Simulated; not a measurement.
# Ti32O64 slab, Ti32CO65 slab: relaxing the atoms and phonons, part 2 of 2

The task, for Ti32O64 slab, Ti32CO65 slab: 3 runs in a chain (relaxing the atoms and phonons).

DFT PBE+D3(BJ), scalar-relativistic, plane waves, PAW. The steps go on from the part before.

## 3. Relaxing the atoms: Ti32CO65 slab

It takes the final geometry of step 2: C, O added.

input.yaml

```yaml
crystal:
  lattice:
    - [11.836, 0.0, 0.0]
    - [0.0, 6.4968971055, 0.0]
    - [0.0, 0.0, 28.2791355295]
  atoms:
    - { symbol: O, position: [0.0, 0.5, 0.282894079] }
    - { symbol: Ti, position: [0.0, 0.0, 0.3276937135] }
    - { symbol: Ti, position: [0.125, 0.5, 0.3276937135] }
    - { symbol: O, position: [0.125, 0.195, 0.3276937135] }
    - { symbol: O, position: [0.125, 0.805, 0.3276937135] }
    - { symbol: O, position: [0.0, 0.5, 0.372493348] }
    - { symbol: O, position: [0.0, 1.0, 0.3977649367] }
    - { symbol: Ti, position: [0.125, 1.0, 0.4425645712] }
    - { symbol: O, position: [0.125, 0.695, 0.4425645712] }
    - { symbol: O, position: [0.125, 0.305, 0.4425645712] }
    - { symbol: Ti, position: [0.0, 0.5, 0.4425645712] }
    - { symbol: O, position: [0.0, 1.0, 0.4867544522] }
    - { symbol: O, position: [0.0, 0.5, 0.5143035565] }
    - { symbol: Ti, position: [0.0, 0.0, 0.563367652] }
    - { symbol: Ti, position: [0.125, 0.5, 0.5555461632] }
    - { symbol: O, position: [0.125, 0.1991941522, 0.5587466772] }
    - { symbol: O, position: [0.125, 0.8008058478, 0.5587466772] }
    - { symbol: O, position: [0.0, 0.5, 0.604550139] }
    - { symbol: O, position: [0.0, 1.0, 0.6287784357] }
    - { symbol: Ti, position: [0.125, 1.0, 0.6817943684] }
    - { symbol: O, position: [0.125, 0.6878950428, 0.6801211203] }
    - { symbol: O, position: [0.125, 0.3121049572, 0.6801211203] }
    - { symbol: Ti, position: [0.0, 0.5, 0.6682603405] }
    - { symbol: O, position: [0.0, 1.0, 0.7196762707] }
    - { symbol: O, position: [0.25, 0.5, 0.282894079] }
    - { symbol: Ti, position: [0.25, 0.0, 0.3276937135] }
    - { symbol: Ti, position: [0.375, 0.5, 0.3276937135] }
    - { symbol: O, position: [0.375, 0.195, 0.3276937135] }
    - { symbol: O, position: [0.375, 0.805, 0.3276937135] }
    - { symbol: O, position: [0.25, 0.5, 0.372493348] }
    - { symbol: O, position: [0.25, 1.0, 0.3977649367] }
    - { symbol: Ti, position: [0.375, 1.0, 0.4425645712] }
    - { symbol: O, position: [0.375, 0.695, 0.4425645712] }
    - { symbol: O, position: [0.375, 0.305, 0.4425645712] }
    - { symbol: Ti, position: [0.25, 0.5, 0.4425645712] }
    - { symbol: O, position: [0.25, 1.0, 0.4867544522] }
    - { symbol: O, position: [0.25, 0.5, 0.5143035565] }
    - { symbol: Ti, position: [0.25, 0.0, 0.563367652] }
    - { symbol: Ti, position: [0.375, 0.5, 0.5555461632] }
    - { symbol: O, position: [0.375, 0.1991941522, 0.5587466772] }
    - { symbol: O, position: [0.375, 0.8008058478, 0.5587466772] }
    - { symbol: O, position: [0.25, 0.5, 0.604550139] }
    - { symbol: O, position: [0.25, 1.0, 0.6287784357] }
    - { symbol: Ti, position: [0.375, 1.0, 0.6817943684] }
    - { symbol: O, position: [0.375, 0.6878950428, 0.6801211203] }
    - { symbol: O, position: [0.375, 0.3121049572, 0.6801211203] }
    - { symbol: Ti, position: [0.25, 0.5, 0.6682603405] }
    - { symbol: O, position: [0.25, 1.0, 0.7196762707] }
    - { symbol: O, position: [0.5, 0.5, 0.282894079] }
    - { symbol: Ti, position: [0.5, 0.0, 0.3276937135] }
    - { symbol: Ti, position: [0.625, 0.5, 0.3276937135] }
    - { symbol: O, position: [0.625, 0.195, 0.3276937135] }
    - { symbol: O, position: [0.625, 0.805, 0.3276937135] }
    - { symbol: O, position: [0.5, 0.5, 0.372493348] }
    - { symbol: O, position: [0.5, 1.0, 0.3977649367] }
    - { symbol: Ti, position: [0.625, 1.0, 0.4425645712] }
    - { symbol: O, position: [0.625, 0.695, 0.4425645712] }
    - { symbol: O, position: [0.625, 0.305, 0.4425645712] }
    - { symbol: Ti, position: [0.5, 0.5, 0.4425645712] }
    - { symbol: O, position: [0.5, 1.0, 0.4867544522] }
    - { symbol: O, position: [0.5, 0.5, 0.5143035565] }
    - { symbol: Ti, position: [0.5, 0.0, 0.563367652] }
    - { symbol: Ti, position: [0.625, 0.5, 0.5555461632] }
    - { symbol: O, position: [0.625, 0.1991941522, 0.5587466772] }
    - { symbol: O, position: [0.625, 0.8008058478, 0.5587466772] }
    - { symbol: O, position: [0.5, 0.5, 0.604550139] }
    - { symbol: O, position: [0.5, 1.0, 0.6287784357] }
    - { symbol: Ti, position: [0.625, 1.0, 0.6817943684] }
    - { symbol: O, position: [0.625, 0.6878950428, 0.6801211203] }
    - { symbol: O, position: [0.625, 0.3121049572, 0.6801211203] }
    - { symbol: Ti, position: [0.5, 0.5, 0.6682603405] }
    - { symbol: O, position: [0.5, 1.0, 0.7196762707] }
    - { symbol: O, position: [0.75, 0.5, 0.282894079] }
    - { symbol: Ti, position: [0.75, 0.0, 0.3276937135] }
    - { symbol: Ti, position: [0.875, 0.5, 0.3276937135] }
    - { symbol: O, position: [0.875, 0.195, 0.3276937135] }
    - { symbol: O, position: [0.875, 0.805, 0.3276937135] }
    - { symbol: O, position: [0.75, 0.5, 0.372493348] }
    - { symbol: O, position: [0.75, 1.0, 0.3977649367] }
    - { symbol: Ti, position: [0.875, 1.0, 0.4425645712] }
    - { symbol: O, position: [0.875, 0.695, 0.4425645712] }
    - { symbol: O, position: [0.875, 0.305, 0.4425645712] }
    - { symbol: Ti, position: [0.75, 0.5, 0.4425645712] }
    - { symbol: O, position: [0.75, 1.0, 0.4867544522] }
    - { symbol: O, position: [0.75, 0.5, 0.5143035565] }
    - { symbol: Ti, position: [0.75, 0.0, 0.563367652] }
    - { symbol: Ti, position: [0.875, 0.5, 0.5555461632] }
    - { symbol: O, position: [0.875, 0.1991941522, 0.5587466772] }
    - { symbol: O, position: [0.875, 0.8008058478, 0.5587466772] }
    - { symbol: O, position: [0.75, 0.5, 0.604550139] }
    - { symbol: O, position: [0.75, 1.0, 0.6287784357] }
    - { symbol: Ti, position: [0.875, 1.0, 0.6817943684] }
    - { symbol: O, position: [0.875, 0.6878950428, 0.6801211203] }
    - { symbol: O, position: [0.875, 0.3121049572, 0.6801211203] }
    - { symbol: Ti, position: [0.75, 0.5, 0.6682603405] }
    - { symbol: O, position: [0.75, 1.0, 0.7196762707] }
    - { symbol: C, position: [0.0016897601, 0.5046175889, 0.7501021582] }
    - { symbol: O, position: [0.0016897601, 0.5076959815, 0.7904145645] }
scf:
  occupations: { method: gaussian, width: 0.02 }
output:
  forces: true
hamiltonian:
  xc: pbe
  dispersion: d3bj
kpoints:
  mp_grid: { grid: [2, 2, 1] }
efield:
  axis: 3
  dipole_correction: true
relax:
  f_tol: 0.008
  max_steps: 80
  constraints:
    - { sites: [0, 1, 2, 3, 4, 5, 6, 7, 8, 9, 10, 24, 25, 26, 27, 28, 29, 30, 31, 32, 33, 34, 48, 49, 50, 51, 52, 53, 54, 55, 56, 57, 58, 72, 73, 74, 75, 76, 77, 78, 79, 80, 81, 82] }
```

The run is started by

```sh
$ dft run input.yaml --threads 8 --pin off --max-ram 15360MiB --backend cpu --events-out ev --progress --plain --runs-dir out
```

The log of the run, cut to the lines that bear on the results:

```text
Warning: RAYON_NUM_THREADS=8 ignored (pool sized by the plan → 8); use --threads N
[...]
Pseudopotentials: kind: paw
Pseudopotential: O, paw, valence charge 6, recommended cutoff 420 eV (normal), O.paw
Pseudopotential: Ti, paw, valence charge 12, recommended cutoff 420 eV (normal), Ti.paw
Pseudopotential: C, paw, valence charge 4, recommended cutoff 420 eV (normal), C.paw
Functional definition: PBE
[...]
Crystal: 98 atoms, lattice volume = 2174.588 Å³
Basis set: ecut = 420 eV, 42529 PW (Γ), exchange–correlation on 160×90×384 points (8 copies of the dense FFT grid, shifted against one another)
Bands: 487, of which v1, the nominal top of the filled ones, is band 389 counted from 1 (388 counted from 0)
Symmetry: 1 space group operations
Space group: P1 (ITA 1), of the structure as read, at distance tolerance 1.3e-4 Å
k-points: 4
[...]
    - { symbol: Ti, position: [0.8763713838205102, 0.5000168819974146, 0.5563602877900568] }
    - { symbol: O, position: [0.8748985874530595, 0.1989631090822103, 0.5587865178349569] }
    - { symbol: O, position: [0.8748991330477325, 0.8010602001277513, 0.5587965982470747] }
    - { symbol: O, position: [0.7492574742551369, 0.49998910075116676, 0.6042082341322227] }
    - { symbol: O, position: [0.7496688155240798, 1.0000570081251894, 0.6286870631905107] }
    - { symbol: Ti, position: [0.8745875211719136, 1.0000316245329088, 0.6812006349409477] }
    - { symbol: O, position: [0.873335707446565, 0.6889375938942087, 0.6793229835134887] }
    - { symbol: O, position: [0.873343497186558, 0.3111545758781737, 0.6793496249269407] }
    - { symbol: Ti, position: [0.7491068173234777, 0.5000330566416227, 0.6676744552059024] }
    - { symbol: O, position: [0.7502354460718855, 1.0000176553085554, 0.7195722861638727] }
    - { symbol: C, position: [-5.2032521019104955e-5, 0.5003013352687739, 0.7563797194089229] }
    - { symbol: O, position: [-0.00016622467282800067, 0.5005150332377527, 0.796335733738814] }
```

Wall time 6.9 min (8 threads of AMD EPYC 7R43 (Zen 3), shared host); peak memory 10 GiB.

The steps of the relaxation:

| step | energy from step 1 (eV/cell) | largest force component (eV/Å) |
| --- | --- | --- |
| 1 | 0.0000 | 1.5184 |
| 2 | -0.0913 | 0.3859 |
| 3 | -0.1045 | 0.1358 |
| 4 | -0.1063 | 0.0788 |
| 5 | -0.1077 | 0.0319 |
| 6 | -0.1084 | 0.0243 |
| 7 | -0.1084 | 0.0111 |
| 8 | -0.1085 | 0.0056 |

Step 1 is the start.

## 4. Phonons

It takes the final geometry of step 3.

input.yaml

```yaml
crystal:
  lattice:
    - [11.836, 0.0, 0.0]
    - [0.0, 6.4968971055, 0.0]
    - [0.0, 0.0, 28.2791355295]
  atoms:
    - { symbol: O, position: [0.0, 0.5, 0.282894079] }
    - { symbol: Ti, position: [0.0, 0.0, 0.3276937135] }
    - { symbol: Ti, position: [0.125, 0.5, 0.3276937135] }
    - { symbol: O, position: [0.125, 0.195, 0.3276937135] }
    - { symbol: O, position: [0.125, 0.805, 0.3276937135] }
    - { symbol: O, position: [0.0, 0.5, 0.372493348] }
    - { symbol: O, position: [0.0, 1.0, 0.3977649367] }
    - { symbol: Ti, position: [0.125, 1.0, 0.4425645712] }
    - { symbol: O, position: [0.125, 0.695, 0.4425645712] }
    - { symbol: O, position: [0.125, 0.305, 0.4425645712] }
    - { symbol: Ti, position: [0.0, 0.5, 0.4425645712] }
    - { symbol: O, position: [-6.243e-07, 0.9999979097, 0.4868057654] }
    - { symbol: O, position: [-2.5783e-06, 0.5000209842, 0.5144605747] }
    - { symbol: Ti, position: [3.8623e-06, 2.2307e-05, 0.5631700225] }
    - { symbol: Ti, position: [0.1236269422, 0.500016913, 0.5563606602] }
    - { symbol: O, position: [0.125102654, 0.1989633478, 0.5587867279] }
    - { symbol: O, position: [0.1251022176, 0.8010599525, 0.5587968649] }
    - { symbol: O, position: [-3.164e-06, 0.4999907802, 0.6052042011] }
    - { symbol: O, position: [6.5323e-06, 1.0000663059, 0.6286704247] }
    - { symbol: Ti, position: [0.1254138366, 1.000031689, 0.6812013639] }
    - { symbol: O, position: [0.1266613497, 0.6889402713, 0.6793238707] }
    - { symbol: O, position: [0.1266537014, 0.3111520823, 0.6793507109] }
    - { symbol: Ti, position: [-8.14e-08, 0.5000161861, 0.6707527518] }
    - { symbol: O, position: [8.5378e-06, 0.99999057, 0.7194686238] }
    - { symbol: O, position: [0.25, 0.5, 0.282894079] }
    - { symbol: Ti, position: [0.25, 0.0, 0.3276937135] }
    - { symbol: Ti, position: [0.375, 0.5, 0.3276937135] }
    - { symbol: O, position: [0.375, 0.195, 0.3276937135] }
    - { symbol: O, position: [0.375, 0.805, 0.3276937135] }
    - { symbol: O, position: [0.25, 0.5, 0.372493348] }
    - { symbol: O, position: [0.25, 1.0, 0.3977649367] }
    - { symbol: Ti, position: [0.375, 1.0, 0.4425645712] }
    - { symbol: O, position: [0.375, 0.695, 0.4425645712] }
    - { symbol: O, position: [0.375, 0.305, 0.4425645712] }
    - { symbol: Ti, position: [0.25, 0.5, 0.4425645712] }
    - { symbol: O, position: [0.2499633071, 0.9999994247, 0.4867920421] }
    - { symbol: O, position: [0.2491890138, 0.5000185002, 0.51428175] }
    - { symbol: Ti, position: [0.250057531, 1.88937e-05, 0.5630532176] }
    - { symbol: Ti, position: [0.3743858234, 0.5000104548, 0.5548857619] }
    - { symbol: O, position: [0.3750976155, 0.199048016, 0.5585624066] }
    - { symbol: O, position: [0.3750921621, 0.8009752018, 0.558569089] }
    - { symbol: O, position: [0.2507417331, 0.4999888687, 0.6042120419] }
    - { symbol: O, position: [0.250324092, 1.0000574885, 0.6286890647] }
    - { symbol: Ti, position: [0.375125372, 1.0000356691, 0.6816027801] }
    - { symbol: O, position: [0.3752564072, 0.6880711915, 0.6800012302] }
    - { symbol: O, position: [0.3752634662, 0.3119934124, 0.6800091836] }
    - { symbol: Ti, position: [0.250896504, 0.5000331404, 0.6676757777] }
    - { symbol: O, position: [0.2497566999, 1.0000173047, 0.7195698934] }
    - { symbol: O, position: [0.5, 0.5, 0.282894079] }
    - { symbol: Ti, position: [0.5, 0.0, 0.3276937135] }
    - { symbol: Ti, position: [0.625, 0.5, 0.3276937135] }
    - { symbol: O, position: [0.625, 0.195, 0.3276937135] }
    - { symbol: O, position: [0.625, 0.805, 0.3276937135] }
    - { symbol: O, position: [0.5, 0.5, 0.372493348] }
    - { symbol: O, position: [0.5, 1.0, 0.3977649367] }
    - { symbol: Ti, position: [0.625, 1.0, 0.4425645712] }
    - { symbol: O, position: [0.625, 0.695, 0.4425645712] }
    - { symbol: O, position: [0.625, 0.305, 0.4425645712] }
    - { symbol: Ti, position: [0.5, 0.5, 0.4425645712] }
    - { symbol: O, position: [0.5000001117, 0.9999959015, 0.4867238791] }
    - { symbol: O, position: [0.4999996938, 0.500017917, 0.5139904971] }
    - { symbol: Ti, position: [0.4999962899, 9.3912e-06, 0.5632297447] }
    - { symbol: Ti, position: [0.6256112955, 0.5000104606, 0.5548853245] }
    - { symbol: O, position: [0.6248977449, 0.1990496894, 0.5585615904] }
    - { symbol: O, position: [0.6249030918, 0.8009735125, 0.5585681968] }
    - { symbol: O, position: [0.5000004542, 0.5000072852, 0.6042296705] }
    - { symbol: O, position: [0.4999947629, 1.0000311276, 0.6287936378] }
    - { symbol: Ti, position: [0.6248652661, 1.0000354523, 0.6816033519] }
    - { symbol: O, position: [0.624737689, 0.6880704889, 0.680001482] }
    - { symbol: O, position: [0.6247307869, 0.3119941827, 0.6800093884] }
    - { symbol: Ti, position: [0.5000003997, 0.5000252939, 0.6677125387] }
    - { symbol: O, position: [0.4999915968, 1.0000202983, 0.7196494798] }
    - { symbol: O, position: [0.75, 0.5, 0.282894079] }
    - { symbol: Ti, position: [0.75, 0.0, 0.3276937135] }
    - { symbol: Ti, position: [0.875, 0.5, 0.3276937135] }
    - { symbol: O, position: [0.875, 0.195, 0.3276937135] }
    - { symbol: O, position: [0.875, 0.805, 0.3276937135] }
    - { symbol: O, position: [0.75, 0.5, 0.372493348] }
    - { symbol: O, position: [0.75, 1.0, 0.3977649367] }
    - { symbol: Ti, position: [0.875, 1.0, 0.4425645712] }
    - { symbol: O, position: [0.875, 0.695, 0.4425645712] }
    - { symbol: O, position: [0.875, 0.305, 0.4425645712] }
    - { symbol: Ti, position: [0.75, 0.5, 0.4425645712] }
    - { symbol: O, position: [0.7500360974, 0.9999994024, 0.486792446] }
    - { symbol: O, position: [0.7508111167, 0.5000184138, 0.5142816565] }
    - { symbol: Ti, position: [0.7499384758, 1.88484e-05, 0.5630524099] }
    - { symbol: Ti, position: [0.8763713838, 0.500016882, 0.5563602878] }
    - { symbol: O, position: [0.8748985875, 0.1989631091, 0.5587865178] }
    - { symbol: O, position: [0.874899133, 0.8010602001, 0.5587965982] }
    - { symbol: O, position: [0.7492574743, 0.4999891008, 0.6042082341] }
    - { symbol: O, position: [0.7496688155, 1.0000570081, 0.6286870632] }
    - { symbol: Ti, position: [0.8745875212, 1.0000316245, 0.6812006349] }
    - { symbol: O, position: [0.8733357074, 0.6889375939, 0.6793229835] }
    - { symbol: O, position: [0.8733434972, 0.3111545759, 0.6793496249] }
    - { symbol: Ti, position: [0.7491068173, 0.5000330566, 0.6676744552] }
    - { symbol: O, position: [0.7502354461, 1.0000176553, 0.7195722862] }
    - { symbol: C, position: [-5.20325e-05, 0.5003013353, 0.7563797194] }
    - { symbol: O, position: [-0.0001662247, 0.5005150332, 0.7963357337] }
scf:
  occupations: { method: gaussian, width: 0.02 }
output: {}
hamiltonian:
  xc: pbe
  dispersion: d3bj
kpoints:
  mp_grid: { grid: [2, 2, 1] }
efield:
  axis: 3
  dipole_correction: true
phonons:
  method: fd
  supercell: [1, 1, 1]
  amplitude: 0.015
  rigid_motions: translations
  displaced_sites: [96, 97]
```

The run is started by

```sh
$ dft run input.yaml --threads 8 --pin off --max-ram 15360MiB --backend cpu --events-out ev --progress --plain --runs-dir out
```

The log of the run, cut to the lines that bear on the results:

```text
Warning: RAYON_NUM_THREADS=8 ignored (pool sized by the plan → 8); use --threads N
[...]
[... 5 set-up lines as earlier in the session ...]
[...]
Crystal: 98 atoms, lattice volume = 2174.588 Å³
Basis set: ecut = 420 eV, 42529 PW (Γ), exchange–correlation on 160×90×384 points (8 copies of the dense FFT grid, shifted against one another)
Bands: 487, of which v1, the nominal top of the filled ones, is band 389 counted from 1 (388 counted from 0)
[... 1 set-up line as earlier in the session ...]
k-points: 4
[...]
  force constants formed among 2 of 98 sites (C 96, O 97); the other 96 at rest. The modes move the named sites alone.
  the frequencies, the zero-point energy and the sums are of the block with the acoustic sum rule laid on its rows. Row sums over every site: 3.2e-4 eV/Å² at the most
  transpose residual: 3.4e-4 eV/Å²
  largest component of a force at the reference: 1.3e-3 eV/Å on a named site, 3.6e0 eV/Å on a site at rest
  frequencies among the named sites at Γ of the cell (cm⁻¹): 33.49 38.04 155.49 268.64 299.97 2169.08
  unstable modes among the named sites: 0
  frequencies as built, with no sum rule (cm⁻¹): 33.47 38.04 155.49 268.64 299.97 2169.08
  zero-point energy: 0.183788 eV/cell   skipped modes (ω ≤ 0): 0
  not written: the harmonic force-constant file, the file of eigenvectors (these modes' are written with the force constants), the density of states and the dispersion, which are of every site
```

Run time: 14 min. Hardware: 8 threads of AMD EPYC 7R43 (Zen 3), shared host; peak memory 11 GiB.

## 5. Summary of results

What follows sums up all 2 parts.

```
step         system  energy (eV)  gap on the mesh (eV)     time
   2   Ti32O64 slab  -116447.504                  1.45  6.5 min
   3  Ti32CO65 slab  -117264.650                  1.45  6.9 min
```

Totals of different systems or levels have different zeros; only balanced differences at one level mean anything.

| quantity | value |
| --- | --- |
| local modes (step 4) | 33, 38, 155, 269, 300, 2169 cm⁻¹ |

What this shows: The modes of step 4 move 2 of the 98 atoms alone, the rest held, so they are local, harmonic estimates and the soft ones are least sound.

These are semilocal Kohn-Sham gaps, which aren't the measured quantity. Such gaps usually fall short of the measured ones.
